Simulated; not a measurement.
# BGeNH+ (triplet): trial inputs and their diagnosis

2 inputs are run for BGeNH+ (triplet) as typed; the log has to tell whether the result can be used and what must change.

Computed with an electronic-structure code, Gaussian basis. Level: the settings change from run to run.

27 further runs of the same task are left out: 12 that didn't finish, 15 set aside as unsound or not needed. Runs told in other sessions of the task aren't counted.

### 1 The geometry

The geometry is a PBE0/def2-TZVP stationary point (not a proven minimum) of the parent state, kept for this charge and spin. No spin-orbit coupling is included. The filled d shell of Ge may be among the frozen orbitals whatever the setting's name suggests.

4 atoms, charge 1, spin multiplicity 3.

Atoms are counted from 1 here; the program's logs count them from 0.

Bond lengths: B1–Ge2 2.138 Å, B1–N3 1.346 Å, B1–H4 1.181 Å, Ge2–N3 1.938 Å. Angles: Ge2–B1–N3 62.9°, Ge2–B1–H4 145.5°, N3–B1–H4 151.6°, B1–Ge2–N3 38.2°, B1–N3–Ge2 79.0°.

### 2 Input 1

The input, in.yaml:

```yaml
crystal:
  periodic: [false, false, false]
  atoms:
    - {symbol: B, position_ang: [0.000000, 0.535353, 1.574476]}
    - {symbol: Ge, position_ang: [0.000000, 0.049350, -0.507987]}
    - {symbol: N, position_ang: [0.000000, -0.770467, 1.248606]}
    - {symbol: H, position_ang: [0.000000, 1.408034, 2.370817]}
basis:
  gaussian: {orbitals: STO-3G}
total_charge: 1
magnetization: {spin_polarized: false, initial_magnetization: 2}
correlation: {method: caspt2, electrons: valence}
accuracy: high
scf: {lower_state_search: off}
output: {forces: true}
```

Started as:

```
dft run in.yaml --threads 1 --pin off --events-out ev --progress --plain --max-ram 2393MiB
```

What it wrote:

```text
Error: YAML parse error: error: line 12 column 23: unknown variant `caspt2`, expected one of mp2, rpa, ccsd, ccsd_t, bccd, bccd_t, ccsdt, ccsdt_q, ccsdt_q_b, ccsdtq, fci, sc_nevpt2, fic_nevpt4_sd, fic_mrcisd_q, fic_mrcisd_q_relaxed
  --> <input>:12:23
   |
10 | total_charge: 1
11 | magnetization: {spin_polarized: false, initial_magnetization: 2}
12 | correlation: {method: caspt2, electrons: valence}
   |                       ^ unknown variant `caspt2`, expected one of mp2, rpa, ccsd, ccsd_t, bccd, bccd_t, ccsdt, ccsdt_q, ccsdt_q_b, ccsdtq, fci, sc_nevpt2, fic_nevpt4_sd, fic_mrcisd_q, fic_mrcisd_q_relaxed
13 | accuracy: high
14 | scf: {lower_state_search: off}
   |
```

Wall time 0.03 s (1 thread of Arm Neoverse N1, shared host).

What is wrong: The run was refused. The method's name isn't one that the program knows. Cure: name one from the list in the message.

### 3 Input 2

The input, in.yaml:

```yaml
crystal:
  periodic: [false, false, false]
  atoms:
    - {symbol: B, position_ang: [0.000000, 0.535353, 1.574476]}
    - {symbol: Ge, position_ang: [0.000000, 0.049350, -0.507987]}
    - {symbol: N, position_ang: [0.000000, -0.770467, 1.248606]}
    - {symbol: H, position_ang: [0.000000, 1.408034, 2.370817]}
basis:
  gaussian: {orbitals: cc-pVDZ}
total_charge: 1
magnetization: {spin_polarized: true, initial_magnetization: 2}
correlation: {method: ccsd, electrons: valence}
symmetry: c1
```

The command is unchanged.

What it wrote:

```text
Error: YAML parse error: error: line 13 column 1: unknown field `symmetry`, expected one of crystal, accuracy, basis, kpoints, hamiltonian, magnetization, projection, total_charge, correlation, batch, efield, external_charges, scf, relax, neb, saddle, md, ramp, phonons, dielectric, real_time, elastic, magnetic_configurations, gw, evaluate, workflow, output, checkpoint, execution
  --> <input>:13:1
   |
11 | magnetization: {spin_polarized: true, initial_magnetization: 2}
12 | correlation: {method: ccsd, electrons: valence}
13 | symmetry: c1
   | ^ unknown field `symmetry`, expected one of crystal, accuracy, basis, kpoints, hamiltonian, magnetization, projection, total_charge, correlation, batch, efield, external_charges, scf, relax, neb, saddle, md, ramp, phonons, dielectric, real_time, elastic, magnetic_configurations, gw, evaluate, workflow, output, checkpoint, execution
```

It took 0.03 s on 1 thread of Arm Neoverse N1, shared host.

Diagnosis: The run was refused. The input holds a key that the program doesn't read here. Fix: remove it or spell it as the reference does.

### 4 Summary

| input | level | ended | cause | time |
| --- | --- | --- | --- | --- |
| 1 | 'caspt2'/STO-3G | refused | the method's name isn't one that the program knows | 0.03 s |
| 2 | CCSD on UHF/cc-pVDZ | refused | the input holds a key that the program doesn't read here | 0.03 s |

2 refused.
